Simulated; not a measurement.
# P2CO3: what a guessed cell relaxes into, part 3 of 3

The task: take a trial cell of P2CO3 to zero force and stress.

DFT PBE+D3(BJ), scalar-relativistic, plane waves, PAW.

## Step 6: Final relaxation

The end of the coarse run is made exact in the group found at a tolerance of 0.06 Å and reduced to its primitive cell.

The input, input.yaml:

```yaml
crystal:
  lattice:
    - [4.189731852, 0.0, 0.0]
    - [-2.094865926, 3.6284142189, 0.0]
    - [0.0, 0.0, 5.3944973606]
  atoms:
    - { symbol: P, position: [0.0, 0.0, 0.2990355132] }
    - { symbol: P, position: [0.0, 0.0, 0.7009644868] }
    - { symbol: C, position: [0.0, 0.0, 0.0] }
    - { symbol: O, position: [0.5, 0.0, 0.5] }
    - { symbol: O, position: [0.0, 0.5, 0.5] }
    - { symbol: O, position: [0.5, 0.5, 0.5] }
basis:
  ecutwfc: 420
kpoints:
  mp_grid: { grid: [12, 12, 8] }
hamiltonian:
  xc: pbe
  dispersion: d3bj
scf:
  occupations: { method: gaussian, width: 0.1 }
output:
  forces: true
  stress: true
  eigenvalues: true
  write_density: true
  write_potential: true
  elf: true
  volumetric_format: npy
relax:
  adjacent_minimum: "off"
  f_tol: 0.01
  max_steps: 80
  cell: { stress_tol: 0.05 }
```

On the command line:

```bash
> dft run input.yaml --threads 1 --pin off --max-ram 2560MiB --backend cpu --events-out ev --progress --plain --runs-dir out
```

Standard output:

```text
Warning: RAYON_NUM_THREADS=1 ignored (pool sized by the plan → 1); use --threads N
[... 10 set-up lines as earlier in the session ...]
Crystal: 6 atoms, lattice volume = 82.008 Å³
Basis set: ecut = 420 eV, 1585 PW (Γ), exchange–correlation on 60×60×80 points (8 copies of the dense FFT grid, shifted against one another)
Bands: 22, of which v1, the nominal top of the filled ones, is band 16 counted from 1 (15 counted from 0)
[... 1 set-up line as earlier in the session ...]
Space group: P6/mmm (ITA 191), of the structure as read, at distance tolerance 4.3e-5 Å
k-points: 95 of 1152
[... 10 set-up lines as earlier in the session ...]
SCF iter   1: F=—  HF=-3450.771954 eV  |F-HF|=—  |Δ(HF+E_count)|=         —  Δρ=2.56e-2  dr2=1.25e0  ethr=1.77e-3  ⟨swp⟩=8.3  Hψ=12957  notcnv=0
preconditioner: auto → LDOS  [metal: Δε(μ)=0.008 eV  Ē_g=10.144 eV  σ=0.100 eV  W_gap=0.05  n_scr=22 (ndim 8)  ℏωp=23.2 eV  f_vac=0.147  D(μ)=3.22/eV (n_scr^D=22)  β→1.0]
SCF iter   2: F=—  HF=-3450.499262 eV  |F-HF|=—  |Δ(HF+E_count)|=   2.73e-1  Δρ=8.46e-3  dr2=3.60e-2  ethr=1.77e-3  ⟨swp⟩=3.1  Hψ=4542  notcnv=0  defer=118
SCF iter   3: F=—  HF=-3450.497875 eV  |F-HF|=—  |Δ(HF+E_count)|=   1.39e-3  Δρ=1.13e-3  dr2=1.08e-3  ethr=1.13e-4  ⟨swp⟩=2.0  Hψ=3151  notcnv=0  defer=118
SCF iter   4: F=—  HF=-3450.497708 eV  |F-HF|=—  |Δ(HF+E_count)|=   1.67e-4  Δρ=2.94e-4  dr2=6.35e-5  ethr=3.39e-6  ⟨swp⟩=2.5  Hψ=3277  notcnv=0  defer=118
SCF iter   5: F=—  HF=-3450.497678 eV  |F-HF|=—  |Δ(HF+E_count)|=   3.03e-5  Δρ=4.86e-5  dr2=3.23e-6  ethr=1.98e-7  ⟨swp⟩=2.3  Hψ=3614  notcnv=0  defer=118
SCF iter   6: F=-3450.497678 eV  HF=-3450.497678 eV  |F-HF|=6.86e-9  |Δ(HF+E_count)|=   3.20e-7  Δρ=9.44e-6  dr2=3.27e-8  ethr=3.13e-10  ⟨swp⟩=15.9  Hψ=20575  notcnv=0
SCF 1 converged in 6 iterations: F = -3450.497678 eV  dr2 = 3.27e-8
relax step   1: F+E_penalty+E_count = -3450.49767767 eV  Δ(F+E_penalty+E_count) = +0.000e0 eV  max|allowed force component| = 9.428e-2 eV/Å  Δτ_max = 0.0000 Å  P = +0.208 GPa  Ω = 82.008 Å³  (6 SCF iters, dr2 threshold 1.00e-7 eV, accepted)
Crystal: 6 atoms, lattice volume = 82.184 Å³
[... 2 set-up lines as earlier in the session ...]
iter 1 solved again at ethr=2.45e-6 eV; its pass at ethr=3.10e-3 eV (dr2=7.83e-4 eV) is discarded
SCF iter   1: F=—  HF=-3450.497923 eV  |F-HF|=—  |Δ(HF+E_count)|=         —  Δρ=6.72e-4  dr2=7.64e-4  ethr=2.45e-6  ⟨swp⟩=2.4  Hψ=11592  notcnv=0
preconditioner: auto → LDOS  [metal: Δε(μ)=0.017 eV  Ē_g=10.102 eV  σ=0.100 eV  W_gap=0.09  n_scr=22 (ndim 8)  ℏωp=23.2 eV  f_vac=0.131  D(μ)=2.75/eV (n_scr^D=22)  β→1.0]
SCF iter   2: F=—  HF=-3450.497805 eV  |F-HF|=—  |Δ(HF+E_count)|=   1.18e-4  Δρ=1.76e-4  dr2=1.54e-5  ethr=2.39e-6  ⟨swp⟩=2.2  Hψ=2853  notcnv=0
SCF iter   3: F=—  HF=-3450.497797 eV  |F-HF|=—  |Δ(HF+E_count)|=   8.68e-6  Δρ=2.82e-5  dr2=4.74e-7  ethr=1.74e-9  ⟨swp⟩=15.4  Hψ=20896  notcnv=0
SCF iter   4: F=-3450.497796 eV  HF=-3450.497797 eV  |F-HF|=5.76e-8  |Δ(HF+E_count)|=   1.11e-7  Δρ=9.17e-6  dr2=7.70e-8  ethr=1.48e-9  ⟨swp⟩=8.4  Hψ=15659  notcnv=0
SCF 2 converged in 4 iterations: F = -3450.497796 eV  dr2 = 7.70e-8
relax step   2: F+E_penalty+E_count = -3450.49779646 eV  Δ(F+E_penalty+E_count) = -1.188e-4 eV  max|allowed force component| = 3.606e-2 eV/Å  Δτ_max = 0.0015 Å  P = -0.030 GPa  Ω = 82.184 Å³  energy of the carried Pulay correction = -5.376e-4 eV  (4 SCF iters, dr2 threshold 5.56e-7 eV, accepted)
Crystal: 6 atoms, lattice volume = 82.193 Å³
iter 1 solved again at ethr=2.99e-7 eV; its pass at ethr=3.10e-3 eV (dr2=9.56e-5 eV) is discarded
SCF iter   1: F=—  HF=-3450.497891 eV  |F-HF|=—  |Δ(HF+E_count)|=         —  Δρ=3.02e-4  dr2=9.37e-5  ethr=2.99e-7  ⟨swp⟩=2.6  Hψ=11702  notcnv=0
preconditioner: auto → LDOS  [metal: Δε(μ)=0.011 eV  Ē_g=10.102 eV  σ=0.100 eV  W_gap=0.06  n_scr=20 (ndim 8)  ℏωp=23.2 eV  f_vac=0.131  D(μ)=2.75/eV (n_scr^D=22)  β→1.0]
SCF iter   2: F=—  HF=-3450.497870 eV  |F-HF|=—  |Δ(HF+E_count)|=   2.12e-5  Δρ=5.43e-5  dr2=1.92e-6  ethr=2.93e-7  ⟨swp⟩=1.7  Hψ=2410  notcnv=0
SCF iter   3: F=-3450.497869 eV  HF=-3450.497870 eV  |F-HF|=4.14e-8  |Δ(HF+E_count)|=   1.66e-7  Δρ=1.10e-5  dr2=6.71e-8  ethr=3.30e-10  ⟨swp⟩=14.0  Hψ=18713  notcnv=0
SCF 3 converged in 3 iterations: F = -3450.497869 eV  dr2 = 6.71e-8
  Residual-converged pass: ⟨swp⟩=1.0  Hψ=2471  notcnv=0  max |occ|·‖R‖ = 7.1e-9 eV (tolerance 1.0e-8 eV)  dr2=6.71e-8  dr2_onsite=3.03e-9  max |Δocc| = 5.6e-10
relax step   3: F+E_penalty+E_count = -3450.49786946 eV  Δ(F+E_penalty+E_count) = -7.300e-5 eV  max|allowed force component| = 7.519e-3 eV/Å  Δτ_max = 0.0010 Å  P = -0.083 GPa  Ω = 82.193 Å³  energy of the carried Pulay correction = -5.643e-4 eV  (3 SCF iters, dr2 threshold 1.05e-7 eV, accepted)
Crystal: 6 atoms, lattice volume = 82.134 Å³
Basis set: ecut = 420 eV, 1583 PW (Γ), exchange–correlation on 60×60×80 points (8 copies of the dense FFT grid, shifted against one another)
iter 1 solved again at ethr=6.39e-8 eV; its pass at ethr=3.10e-3 eV (dr2=2.04e-5 eV) is discarded
SCF iter   1: F=—  HF=-3450.498097 eV  |F-HF|=—  |Δ(HF+E_count)|=         —  Δρ=1.91e-4  dr2=2.08e-5  ethr=6.39e-8  ⟨swp⟩=3.2  Hψ=12160  notcnv=0
preconditioner: auto → LDOS  [metal: Δε(μ)=0.015 eV  Ē_g=10.106 eV  σ=0.100 eV  W_gap=0.09  n_scr=20 (ndim 8)  ℏωp=23.2 eV  f_vac=0.131  D(μ)=2.74/eV (n_scr^D=22)  β→1.0]
SCF iter   2: F=—  HF=-3450.498085 eV  |F-HF|=—  |Δ(HF+E_count)|=   1.19e-5  Δρ=4.13e-5  dr2=1.28e-6  ethr=6.39e-8  ⟨swp⟩=2.5  Hψ=3431  notcnv=0
SCF iter   3: F=—  HF=-3450.498085 eV  |F-HF|=—  |Δ(HF+E_count)|=   2.13e-7  Δρ=1.37e-5  dr2=1.63e-7  ethr=4.01e-9  ⟨swp⟩=2.1  Hψ=3410  notcnv=0
SCF iter   4: F=-3450.498085 eV  HF=-3450.498085 eV  |F-HF|=8.25e-9  |Δ(HF+E_count)|=   2.82e-8  Δρ=3.82e-6  dr2=1.14e-8  ethr=1.53e-10  ⟨swp⟩=11.1  Hψ=15974  notcnv=0
SCF 4 converged in 4 iterations: F = -3450.498085 eV  dr2 = 1.14e-8
relax step   4: F+E_penalty+E_count = -3450.49808520 eV  Δ(F+E_penalty+E_count) = -2.157e-4 eV  max|allowed force component| = 4.764e-3 eV/Å  Δτ_max = 0.0006 Å  P = -0.056 GPa  Ω = 82.134 Å³  energy of the carried Pulay correction = -3.836e-4 eV  (4 SCF iters, dr2 threshold 4.89e-8 eV, accepted)
Crystal: 6 atoms, lattice volume = 82.108 Å³
iter 1 solved again at ethr=1.41e-7 eV; its pass at ethr=3.10e-3 eV (dr2=4.50e-5 eV) is discarded
SCF iter   1: F=—  HF=-3450.498166 eV  |F-HF|=—  |Δ(HF+E_count)|=         —  Δρ=2.08e-4  dr2=4.82e-5  ethr=1.41e-7  ⟨swp⟩=2.6  Hψ=11425  notcnv=0
preconditioner: auto → LDOS  [metal: Δε(μ)=0.016 eV  Ē_g=10.109 eV  σ=0.100 eV  W_gap=0.09  n_scr=20 (ndim 8)  ℏωp=23.2 eV  f_vac=0.131  D(μ)=2.74/eV (n_scr^D=22)  β→1.0]
SCF iter   2: F=—  HF=-3450.498149 eV  |F-HF|=—  |Δ(HF+E_count)|=   1.69e-5  Δρ=5.64e-5  dr2=1.99e-6  ethr=1.41e-7  ⟨swp⟩=2.0  Hψ=3246  notcnv=0
SCF iter   3: F=—  HF=-3450.498148 eV  |F-HF|=—  |Δ(HF+E_count)|=   1.64e-6  Δρ=1.45e-5  dr2=1.67e-7  ethr=6.21e-9  ⟨swp⟩=2.3  Hψ=3435  notcnv=0
SCF iter   4: F=-3450.498148 eV  HF=-3450.498148 eV  |F-HF|=6.68e-10  |Δ(HF+E_count)|=   3.99e-8  Δρ=2.59e-6  dr2=2.63e-9  ethr=4.53e-11  ⟨swp⟩=11.1  Hψ=16116  notcnv=0
SCF 5 converged in 4 iterations: F = -3450.498148 eV  dr2 = 2.63e-9
relax step   5: F+E_penalty+E_count = -3450.49814771 eV  Δ(F+E_penalty+E_count) = -6.251e-5 eV  max|allowed force component| = 3.240e-2 eV/Å  Δτ_max = 0.0003 Å  P = +0.008 GPa  Ω = 82.108 Å³  energy of the carried Pulay correction = -3.068e-4 eV  (4 SCF iters, dr2 threshold 1.45e-8 eV, rejected (line search))
Crystal: 6 atoms, lattice volume = 82.100 Å³
iter 1 solved again at ethr=4.77e-8 eV; its pass at ethr=3.10e-3 eV (dr2=1.53e-5 eV) is discarded
SCF iter   1: F=—  HF=-3450.498209 eV  |F-HF|=—  |Δ(HF+E_count)|=         —  Δρ=1.39e-4  dr2=1.65e-5  ethr=4.77e-8  ⟨swp⟩=2.5  Hψ=11849  notcnv=0
preconditioner: auto → LDOS  [metal: Δε(μ)=0.017 eV  Ē_g=10.109 eV  σ=0.100 eV  W_gap=0.09  n_scr=20 (ndim 8)  ℏωp=23.2 eV  f_vac=0.131  D(μ)=2.74/eV (n_scr^D=22)  β→1.0]
SCF iter   2: F=—  HF=-3450.498199 eV  |F-HF|=—  |Δ(HF+E_count)|=   9.77e-6  Δρ=3.29e-5  dr2=7.37e-7  ethr=4.77e-8  ⟨swp⟩=2.0  Hψ=3243  notcnv=0
SCF iter   3: F=—  HF=-3450.498197 eV  |F-HF|=—  |Δ(HF+E_count)|=   1.84e-6  Δρ=8.89e-6  dr2=5.61e-8  ethr=2.30e-9  ⟨swp⟩=2.4  Hψ=3514  notcnv=0
SCF iter   4: F=—  HF=-3450.498197 eV  |F-HF|=—  |Δ(HF+E_count)|=   1.37e-8  Δρ=1.37e-6  dr2=6.76e-10  ethr=1.75e-10  ⟨swp⟩=2.1  Hψ=3310  notcnv=0
SCF iter   5: F=-3450.498197 eV  HF=-3450.498197 eV  |F-HF|=1.50e-11  |Δ(HF+E_count)|=  1.55e-10  Δρ=2.62e-7  dr2=3.39e-11  ethr=1.00e-12  ⟨swp⟩=8.8  Hψ=12953  notcnv=0
SCF 6 converged in 5 iterations: F = -3450.498197 eV  dr2 = 3.39e-11
relax step   6: F+E_penalty+E_count = -3450.49819706 eV  Δ(F+E_penalty+E_count) = -1.119e-4 eV  max|allowed force component| = 1.071e-4 eV/Å  Δτ_max = 0.0001 Å  P = -0.024 GPa  Ω = 82.100 Å³  energy of the carried Pulay correction = -2.802e-4 eV  (5 SCF iters, accepted)
Basis set: ecut = 420 eV, 1583 PW (Γ), exchange–correlation on 60×60×72 points (8 copies of the dense FFT grid, shifted against one another)
Initial wavefunctions: pseudopotential atomic-orbital guess (no wavefunctions were taken with the density)
iter 1 solved again at ethr=1.26e-6 eV; its pass at ethr=3.10e-3 eV (dr2=4.03e-4 eV) is discarded
SCF iter   1: F=—  HF=-3450.498343 eV  |F-HF|=—  |Δ(HF+E_count)|=         —  Δρ=2.89e-5  dr2=3.86e-8  ethr=1.26e-6  ⟨swp⟩=4.0  Hψ=18678  notcnv=0
eigensolver tolerance schedule: the retry pair's looser diagonalisation over-reported the residual by 10440.13 of it (diagonalisation noise at an unbounded share of the residual, at the tolerance the schedule requests for it); recorded, not acted on — ethr = c·dr2/N_el stays at c = 1.0e-1
preconditioner: auto → LDOS  [metal: Δε(μ)=0.016 eV  Ē_g=10.109 eV  σ=0.100 eV  W_gap=0.09  n_scr=20 (ndim 8)  ℏωp=23.2 eV  f_vac=0.134  D(μ)=2.74/eV (n_scr^D=22)  β→1.0]
SCF iter   2: F=—  HF=-3450.498397 eV  |F-HF|=—  |Δ(HF+E_count)|=   5.41e-5  Δρ=4.45e-6  dr2=6.75e-9  ethr=1.21e-10  ⟨swp⟩=4.3  Hψ=5884  notcnv=0
SCF iter   3: F=—  HF=-3450.498397 eV  |F-HF|=—  |Δ(HF+E_count)|=  7.91e-11  Δρ=5.61e-7  dr2=1.09e-10  ethr=2.11e-11  ⟨swp⟩=2.8  Hψ=4021  notcnv=0
SCF iter   4: F=-3450.498397 eV  HF=-3450.498397 eV  |F-HF|=4.55e-12  |Δ(HF+E_count)|=   3.82e-9  Δρ=1.05e-7  dr2=9.52e-12  ethr=1.00e-12  ⟨swp⟩=11.3  Hψ=14491  notcnv=0
SCF 7 converged in 4 iterations: F = -3450.498397 eV  dr2 = 9.52e-12
relax step   7: F+E_penalty+E_count = -3450.49839740 eV  Δ(F+E_penalty+E_count) = -2.003e-4 eV  max|allowed force component| = 3.503e-5 eV/Å  Δτ_max = 0.0000 Å  P = -0.019 GPa  Ω = 82.100 Å³  stress off target by 2.48e-2 GPa  SCF on the basis re-selected at this cell (its energy is not comparable with the rows above)  (4 SCF iters)
basis re-selected at this cell: Δ(F+E_penalty+E_count) = -2.003e-4 eV, ΔP = +0.005 GPa vs the last step (what re-selecting the basis moved, of the pressure what is left beyond the Pulay correction that the steps carried, after the strain that the cell walked since its last selection, with what the two solves' SCF thresholds leave and, on support functions, any second-order correction that the steps lacked; it is no measure of the basis error at this ecutwfc). The dense FFT grid was sized anew with the basis: this SCF ran on 30×30×36 points, the steps before it on 30×30×40, so part of this shift can come from that change (see relax.cell in the input reference). This SCF's stress stands 2.48e-2 GPa from its target on what of the cell is left free (relax.cell.stress_tol is 5.00e-2 GPa) and its largest allowed force component is 3.50e-5 eV/Å (relax.f_tol is 1.00e-2 eV/Å): within both
SCF converged after 4 iterations
Free energy (F): -3450.498397 eV
Harris-Foulkes:  -3450.498397 eV  (|F-HF|=4.55e-12)
Internal energy: -3450.484713 eV  (E = F + TS)
E sigma→0 (E₀):  -3450.491555 eV
Entropy (-TS):   -0.013684 eV (-2.281 meV/atom)
Fermi energy:    4.604183 eV
--- Per-component energies (eV) ---
  E_band       = -93.423846
  E_kinetic    = 739.387438
  E_local      = -1919.622384  (includes V_loc(G=0)·N_el)
  E_nonlocal   = 238.810300
  E_hartree    = 712.775131
  E_xc         = -386.231451
  E_vxc        = -455.375850  (∫ρ·V_xc dr)
  E_paw        = -1706.282878  (= ΣΔE_a)
  E_vpaw       = -122.180264  (= ΣTr[D̂ρ^β])
  E_aug_tail   = 0.006693  (compensation charges beyond the density's cutoff)
  E_ewald      = -1128.383878
  E_disp       = -0.943685  (pairwise vdW)
  E_smearing   = -0.013684  (= −TS)
  E_closure    = -0.000000  (closes the sum)
  Σ components = -3450.498397   (vs F -3450.498397, Δ=0.00e0)
--- Forces (eV/Å), atoms counted from 1 ---
  atom   1  P      0.00000000     0.00000000     0.00003503
  atom   2  P      0.00000000     0.00000000    -0.00003503
  atom   3  C     -0.00000000    -0.00000000     0.00000000
  atom   4  O      0.00000000     0.00000000     0.00000000
  atom   5  O     -0.00000000    -0.00000000     0.00000000
  atom   6  O     -0.00000000     0.00000000     0.00000000
  max |Σ_I F_I| component: 9.25e-18 eV/Å
--- Stress (GPa, compression-positive) ---
       -0.024819       0.000000       0.000000
       -0.000000      -0.024819       0.000000
        0.000000       0.000000      -0.006405
  P = ⅓ Tr σ = -0.0187 GPa (-0.187 kbar)
--- Band table (eV; the first three rows and the last of 95) ---
  k-point 0: bands = ["-16.0017", "-11.7666", "-11.7666", "-9.2607", "-6.6165", "-3.9311", "-2.7517", "-2.7517", "-2.2094", "-0.1094", "2.7459", "2.7459", "2.9636", "2.9636", "4.7688", "5.3481", "5.3481", "5.9602", "5.9602", "6.6760", "8.3302", "10.5333"]
  k-point 1: bands = ["-15.9993", "-11.7665", "-11.7665", "-9.2681", "-6.7076", "-3.7128", "-2.7387", "-2.7387", "-2.2091", "-0.2033", "2.7432", "2.7432", "2.7786", "2.7786", "4.7686", "5.5556", "5.5556", "6.0594", "6.0594", "6.2727", "8.6541", "10.4400"]
  k-point 2: bands = ["-15.9933", "-11.7664", "-11.7664", "-9.2866", "-6.8915", "-3.1642", "-2.7067", "-2.7067", "-2.2087", "-0.4872", "2.4269", "2.4269", "2.7354", "2.7354", "4.7689", "5.5824", "5.7403", "5.7403", "6.5743", "6.5743", "9.2424", "10.1570"]
  k-point 94: bands = ["-14.0704", "-14.0704", "-12.5552", "-9.1003", "-7.9575", "-2.9790", "-0.3531", "-0.3531", "-0.0256", "-0.0256", "0.8776", "2.3528", "2.3528", "3.2064", "3.2064", "3.7404", "4.2957", "4.9389", "5.7582", "5.7582", "10.7043", "10.7043"]
--- Relaxed structure (6 steps of the walk, 5 accepted, 1 SCFs on fresh bases) ---
  F+E_penalty+E_count = -3450.49839740 eV   max|allowed force component| = 3.503e-5 eV/Å   (the final SCF, on the basis selected at the relaxed cell)
  cell:  # Å, volume = 82.0997 Å³
    - [4.196490471211863, 0.0, 0.0]
    - [-2.0982452356059316, 3.6342673548088036, 0.0]
    - [0.0, 0.0, 5.383172102649673]
  atoms:
    - { symbol: P, position: [-2.9393742660991912e-36, -1.3500155370520393e-35, 0.2996224280363332] }
    - { symbol: P, position: [-7.547109695013377e-36, 1.704797777164692e-36, 0.7003775719636668] }
    - { symbol: C, position: [2.6707316645631127e-36, 5.0222421002959834e-36, 4.187145483671603e-21] }
    - { symbol: O, position: [0.5, -1.889100239560874e-36, 0.5] }
    - { symbol: O, position: [0.0, 0.5, 0.5] }
    - { symbol: O, position: [0.5, 0.5, 0.5] }
```

Run time: 2.6 min. Hardware: 1 thread of Arm Neoverse N1, shared host; peak memory 0.44 GiB.

Step by step:

| step | energy from step 1 (eV/cell) | largest force component (eV/Å) | pressure (GPa) | volume (Å³) |
| --- | --- | --- | --- | --- |
| 1 | 0.0000 | 0.0943 | 0.21 | 82.01 |
| 2 | -0.0001 | 0.0361 | -0.03 | 82.18 |
| 3 | -0.0002 | 0.0075 | -0.08 | 82.19 |
| 4 | -0.0004 | 0.0048 | -0.06 | 82.13 |
| 5 | -0.0005 | 0.0324 | 0.01 | 82.11 |
| 6 | -0.0005 | 0.0001 | -0.02 | 82.10 |
| 7 | -0.0007 | 0.0000 | -0.02 | 82.10 |

Step 1 is the start. Step 7 repeats the geometry before it on a plane-wave basis chosen anew for that cell, so its energy need not be comparable with the rows above. Step 5 was tried and not accepted.

|  | before | after | change |
| --- | --- | --- | --- |
| a (Å) | 4.190 | 4.196 | +0.2 % |
| b (Å) | 4.190 | 4.196 | +0.2 % |
| c (Å) | 5.394 | 5.383 | -0.2 % |
| volume (Å³/atom) | 13.67 | 13.68 | +0.1 % |
| shortest distance (Å) | 1.613 | 1.613 | 0.0 % |
| space group (0.01 Å) | P6/mmm | P6/mmm | same |

The run keeps the 24 symmetry operations of the start, so it could not have lowered the symmetry.

Density in a lattice plane of the grid's cell (edges 4.20 and 5.38 Å, at 0.000 of the third edge), which holds P and C and O.

Values in e/Å³, 12 rows by 10 columns:
```
1.85 1.29 0.44 0.11 0.03 0.01 0.03 0.11 0.44 1.29
1.30 0.97 0.39 0.11 0.03 0.02 0.03 0.11 0.39 0.97
0.26 0.52 0.44 0.15 0.08 0.07 0.08 0.15 0.44 0.52
0.11 0.45 0.48 0.25 0.32 0.43 0.32 0.25 0.48 0.45
0.85 0.72 0.39 0.48 1.88 3.71 1.88 0.48 0.39 0.72
0.84 0.59 0.32 0.69 4.02 7.37 4.02 0.69 0.32 0.59
0.85 0.72 0.39 0.48 1.88 3.71 1.88 0.48 0.39 0.72
0.11 0.45 0.48 0.25 0.32 0.43 0.32 0.25 0.48 0.45
0.26 0.52 0.44 0.15 0.08 0.07 0.08 0.15 0.44 0.52
1.30 0.97 0.39 0.11 0.03 0.02 0.03 0.11 0.39 0.97
1.85 1.29 0.44 0.11 0.03 0.01 0.03 0.11 0.44 1.29
1.76 1.54 0.51 0.12 0.03 0.01 0.03 0.12 0.51 1.54
```
Columns run along the first of these edges and rows up along the second, over one cell in 10 and 12 even steps from the bottom left corner. Atoms in the plane (fractional): P at (1.00, 0.30), P at (1.00, 0.70), C at (0.00, 0.00), O at (0.50, 0.50).

ELF in the same plane.

Values, 12 rows by 10 columns:
```
0.62 0.78 0.76 0.49 0.09 0.01 0.09 0.49 0.76 0.78
0.80 0.82 0.68 0.32 0.05 0.01 0.05 0.32 0.68 0.82
0.06 0.27 0.64 0.29 0.10 0.15 0.10 0.29 0.64 0.27
0.00 0.25 0.70 0.30 0.54 0.74 0.54 0.30 0.70 0.25
0.84 0.79 0.42 0.42 0.84 0.82 0.84 0.42 0.42 0.79
0.89 0.71 0.21 0.52 0.78 0.44 0.78 0.52 0.21 0.71
0.84 0.79 0.42 0.42 0.84 0.82 0.84 0.42 0.42 0.79
0.00 0.25 0.70 0.30 0.54 0.74 0.54 0.30 0.70 0.25
0.06 0.27 0.64 0.29 0.10 0.15 0.10 0.29 0.64 0.27
0.80 0.82 0.68 0.32 0.05 0.01 0.05 0.32 0.68 0.82
0.62 0.78 0.76 0.49 0.09 0.01 0.09 0.49 0.76 0.78
0.00 0.51 0.77 0.58 0.14 0.01 0.14 0.58 0.77 0.51
```
Columns run along the first of these edges and rows up along the second, over one cell in 10 and 12 even steps from the bottom left corner. Atoms in the plane (fractional): P at (1.00, 0.30), P at (1.00, 0.70), C at (0.00, 0.00), O at (0.50, 0.50).

Both are smooth fields of the valence electrons: close to the nuclei they are not physical.

The highest ELF values outside the cores: 0.91 on the P–P line, 0.8 Å from P; 0.87 in the shell around O, 0.6 Å from O; 0.86 beside O, off the lines to its neighbours, 0.5 Å from O.

## Step 7: Variant: mp_grid.grid [15, 15, 10]

The input, input.yaml:

```yaml
crystal:
  lattice:
    - [4.1964904712, 0.0, 0.0]
    - [-2.0982452356, 3.6342673548, 0.0]
    - [0.0, 0.0, 5.3831721026]
  atoms:
    - { symbol: P, position: [0.0, 0.0, 0.299622428] }
    - { symbol: P, position: [0.0, 0.0, 0.700377572] }
    - { symbol: C, position: [0.0, 0.0, 0.0] }
    - { symbol: O, position: [0.5, 0.0, 0.5] }
    - { symbol: O, position: [0.0, 0.5, 0.5] }
    - { symbol: O, position: [0.5, 0.5, 0.5] }
basis:
  ecutwfc: 420
kpoints:
  mp_grid: { grid: [15, 15, 10] }
hamiltonian:
  xc: pbe
  dispersion: d3bj
scf:
  occupations: { method: gaussian, width: 0.1 }
output:
  forces: true
  eigenvalues: true
  stress: true
```

On the command line:

```bash
> dft run input.yaml --threads 1 --pin off --max-ram 2560MiB --backend cpu --events-out ev --progress --plain --runs-dir out
```

Standard output, shortened:

```text
Warning: RAYON_NUM_THREADS=1 ignored (pool sized by the plan → 1); use --threads N
[...]
[... 5 set-up lines as earlier in the session ...]
[...]
Crystal: 6 atoms, lattice volume = 82.100 Å³
[...]
  atom   3  C     -0.00000000     0.00000000     0.00000000
  atom   4  O      0.00000000    -0.00000000     0.00000000
  atom   5  O      0.00000000    -0.00000000     0.00000000
  atom   6  O      0.00000000     0.00000000     0.00000000
[...]
--- Stress (GPa, compression-positive) ---
       -0.056416      -0.000000       0.000000
       -0.000000      -0.056416       0.000000
        0.000000       0.000000       0.391446
  P = ⅓ Tr σ = 0.0929 GPa (0.929 kbar)
--- Band table (eV; the first three rows and the last of 162) ---
[... band rows left out ...]
[...]
```

Wall time 34 s (1 thread of Arm Neoverse N1, shared host); peak memory 0.48 GiB.

| run | ending | energy change | pressure (GPa) | gap (eV) | force (eV/Å) | cycles | time |
| --- | --- | --- | --- | --- | --- | --- | --- |
| step 6 | converged | 0 | 0.0 | 0.00 | 0.00 | - | 2.6 min |
| variant | converged | -0.8 meV/atom | 0.1 | 0.00 | 0.03 | 7 | 34 s |

Changing the k-point mesh moves the energy by -0.8 meV/atom, and the largest force goes from 0.00 to 0.03 eV/Å. Sampling errors of the energy have no fixed sign.

## Step 8: Summary of results

This closing draws on all 3 parts. Changes of volume or cell count from the first structure of part 1.

| quantity | value |
| --- | --- |
| symmetry at the end (tolerance 0.05 Å) | space group P6/mmm (No. 191) |
| conventional cell | a = 4.196 Å, b = 4.196 Å, c = 5.383 Å, α = 90.00°, β = 90.00°, γ = 120.00° |
| volume | 13.68 Å³/atom |
| energy over the elements (uncorrected; H, N, O, F and Cl as molecules), black P | +1.27 eV/atom |
| gap on the mesh | none (metal) |

In words: The space group P6/mmm (No. 191) is kept, and the volume per atom shrinks by 3.9 % from the first guess. With a positive formation energy it can't be a ground state. No finished test with a distortion of lower symmetry is shown, so the end may be a saddle point. A spin-polarised run here lost its starting moments, which speaks against magnetism, though one start doesn't rule it out. Other magnetic orders were not searched.
